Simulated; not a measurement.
**ZrSnTe4: a trial structure relaxed**

Where does this trial cell of ZrSnTe4 go when cell and atoms are let free?

Method: DFT PBE, scalar-relativistic, plane waves, PAW.

## 1. The system as given

Symmetry: F-43m, No. 216, cubic system. The conventional cell has a = 8.894 Å, b = 8.894 Å, c = 8.894 Å, α = 90.00°, β = 90.00°, γ = 90.00°. Zr (site symmetry -43m) has 12 Te at 3.69 Å and 4 Sn at 3.85 Å in its first shell of neighbours. Sn (site symmetry -43m) has 12 Te at 3.68 Å and 4 Zr at 3.85 Å in its first shell of neighbours. Te (site symmetry 3m) is surrounded by 6 Te at 3.12 to 3.17 Å and 3 Sn at 3.68 Å and 3 Zr at 3.69 Å.

Structure file:

```
CELL_PARAMETERS angstrom
0.00000 4.44678 4.44678
4.44678 0.00000 4.44678
4.44678 4.44678 0.00000
ATOMIC_POSITIONS crystal
Zr 0.75000 0.75000 0.75000
Sn 0.00000 0.00000 0.00000
Te 0.37409 0.87773 0.37409
Te 0.37409 0.37409 0.87773
Te 0.37409 0.37409 0.37409
Te 0.87773 0.37409 0.37409
```

A structure generator made this guess: species swapped into a database cell of HoNi4Au (F-43m, No. 216), with Zr on the Ho sites, Te on the Ni sites and Sn on the Au sites. The dimensions are guesses.

## 2. A first look at the guess

File input.yaml:

```yaml
crystal:
  lattice:
    - [0.0, 4.44677846, 4.44677846]
    - [4.44677846, 0.0, 4.44677846]
    - [4.44677846, 4.44677846, 0.0]
  atoms:
    - { symbol: Zr, position: [0.75, 0.75, 0.75] }
    - { symbol: Sn, position: [0.0, 0.0, 0.0] }
    - { symbol: Te, position: [0.37409145, 0.87772566, 0.37409145] }
    - { symbol: Te, position: [0.37409145, 0.37409145, 0.87772566] }
    - { symbol: Te, position: [0.37409145, 0.37409145, 0.37409145] }
    - { symbol: Te, position: [0.87772566, 0.37409145, 0.37409145] }
basis:
  ecutwfc: 420
kpoints:
  mp_grid: { grid: [4, 4, 4] }
hamiltonian:
  xc: pbe
scf:
  occupations: { method: gaussian, width: 0.1 }
  lower_state_search: "off"
output:
  forces: true
  stress: true
  eigenvalues: true
```

Started as:

```console
$ dft run input.yaml --threads 1 --pin off --max-ram 2560MiB --backend cpu --events-out ev --progress --plain --runs-dir out
```

Standard output, cut to the lines that bear on the results:

```text
Warning: RAYON_NUM_THREADS=1 ignored (pool sized by the plan → 1); use --threads N
[...]
Pseudopotentials: kind: paw
Pseudopotential: Zr, paw, valence charge 12, recommended cutoff 420 eV (normal), Zr.paw
Pseudopotential: Sn, paw, valence charge 14, recommended cutoff 420 eV (normal), Sn.paw
Pseudopotential: Te, paw, valence charge 16, recommended cutoff 420 eV (normal), Te.paw
Functional definition: PBE
[...]
Crystal: 6 atoms, lattice volume = 175.860 Å³
Basis set: ecut = 420 eV, 3479 PW (Γ), exchange–correlation on 90×90×90 points (8 copies of the dense FFT grid, shifted against one another)
Bands: 54, of which v1, the nominal top of the filled ones, is band 45 counted from 1 (44 counted from 0)
Symmetry: 24 space group operations
Space group: F-43m (ITA 216), of the structure as read, at distance tolerance 5.6e-5 Å
k-points: 8 of 64 (time reversal used)
[...]
SCF iter   1: F=—  HF=-38124.356919 eV  |F-HF|=—  |Δ(HF+E_count)|=         —  Δρ=3.31e-3  dr2=3.45e-2  ethr=1.77e-3  ⟨swp⟩=7.5  Hψ=1749  notcnv=0
[...]
SCF iter   7: F=-38124.356870 eV  HF=-38124.356870 eV  |F-HF|=7.59e-9  |Δ(HF+E_count)|=  6.91e-10  Δρ=1.51e-6  dr2=1.26e-8  ethr=1.11e-10  ⟨swp⟩=9.6  Hψ=1857  notcnv=0
[...]
SCF converged after 7 iterations
Free energy (F): -38124.356870 eV
[...]
E sigma→0 (E₀):  -38124.332569 eV
Entropy (-TS):   -0.048601 eV (-8.100 meV/atom)
Fermi energy:    11.142017 eV
[...]
--- Forces (eV/Å), atoms counted from 1 ---
  atom   1  Zr     0.00000000    -0.00000000    -0.00000000
  atom   2  Sn     0.00000000    -0.00000000    -0.00000000
  atom   3  Te    -0.24264627     0.24264627    -0.24264627
  atom   4  Te    -0.24264627    -0.24264627     0.24264627
  atom   5  Te     0.24264627     0.24264627     0.24264627
  atom   6  Te     0.24264627    -0.24264627    -0.24264627
[...]
--- Stress (GPa, compression-positive) ---
       -0.048864      -0.000000       0.000000
       -0.000000      -0.048864      -0.000000
        0.000000      -0.000000      -0.048864
  P = ⅓ Tr σ = -0.0489 GPa (-0.489 kbar)
--- Band table (eV; the first three rows and the last of 8) ---
[...]
```

Run time: 11 s. Hardware: 1 thread of Intel Xeon at 2.50GHz (Skylake/Cascade Lake), shared host; peak memory 0.45 GiB.

The probe gives pressure 0.0 GPa, largest force 0.42 eV/Å, gap on this mesh none (metal). The coarse relaxation is skipped.

## 3. Spin check on a coarse mesh

Edit input.yaml of step 2 so:

```diff
@@ -6,3 +6,3 @@
   atoms:
-    - { symbol: Zr, position: [0.75, 0.75, 0.75] }
+    - { symbol: Zr, position: [0.75, 0.75, 0.75], spin: 1.0 }
     - { symbol: Sn, position: [0.0, 0.0, 0.0] }
@@ -25 +25,4 @@
   eigenvalues: true
+  populations: true
+magnetization:
+  spin_polarized: true
```

Started as:

```console
$ dft run input.yaml --threads 1 --pin off --max-ram 2560MiB --backend cpu --events-out ev --progress --plain --runs-dir out
```

Standard output, cut to the lines that bear on the results:

```text
[...]
SCF converged after 20 iterations
Magnetization: 0.2450 μB (45.1225 up, 44.8775 down)
Absolute magnetization: 0.2912 μB (∫|ρ↑−ρ↓|, with the PAW one-centre terms)
Spin contamination: 0.0064 ħ² per cell (⟨S²⟩ above its minimum at these occupations)
Per-site moments (μB) at R_I (Å): [(0.1833870724909149, 1.521933579565426), (0.005052919404824695, 1.5199236534699752), (0.0008574057432375729, 1.2876157665522552), (0.0008574057432374206, 1.2876157665522552), (0.0008574057432376106, 1.2876157665522552), (0.0008574057432375755, 1.2876157665522552)]
Free energy (F): -38124.357012 eV
[...]
E sigma→0 (E₀):  -38124.333591 eV
Entropy (-TS):   -0.046843 eV (-7.807 meV/atom)
Fermi energy:    11.137995 eV
[...]
--- Forces (eV/Å), atoms counted from 1 ---
  atom   1  Zr     0.00000000    -0.00000000     0.00000000
  atom   2  Sn     0.00000000    -0.00000000    -0.00000000
  atom   3  Te    -0.24420285     0.24420285    -0.24420285
  atom   4  Te    -0.24420285    -0.24420285     0.24420285
  atom   5  Te     0.24420285     0.24420285     0.24420285
  atom   6  Te     0.24420285    -0.24420285    -0.24420285
[...]
--- Stress (GPa, compression-positive) ---
       -0.043918      -0.000000       0.000000
       -0.000000      -0.043918      -0.000000
        0.000000      -0.000000      -0.043918
  P = ⅓ Tr σ = -0.0439 GPa (-0.439 kbar)
--- Band table (eV; the first three rows and the last of 16) ---
[...]
--- Löwdin populations: 6 sites ---
  site symbol       q [e]    m [muB]
     0     Zr     11.5778     0.2277
     1     Sn     14.2210     0.0066
     2     Te     15.9326     0.0003
     3     Te     15.9326     0.0003
     4     Te     15.9326     0.0003
     5     Te     15.9326     0.0003
  spilling = 0.005231 (of n_electrons = 90.000000)
```

It took 54 s on 1 thread of Intel Xeon at 2.50GHz (Skylake/Cascade Lake), shared host; peak memory 0.52 GiB.

Site by site:

```csv
atom,moment in the atom's sphere (μB),Löwdin electrons
Zr1,0.18,11.58
Sn2,0.01,14.22
Te3,0.00,15.93
Te4,0.00,15.93
Te5,0.00,15.93
Te6,0.00,15.93
```

The Löwdin counts miss 0.47 of the 90 electrons, which the atomic orbitals do not span, so they are no charges.

The same cell is solved with trial moments on Zr. The largest site moment that stays is 0.18 μB and the cell's total 0.25 μB. The workflow keeps spin only above 0.25 μB on a site, so the next run goes without spin.

(Continued in part 2 of 2.)
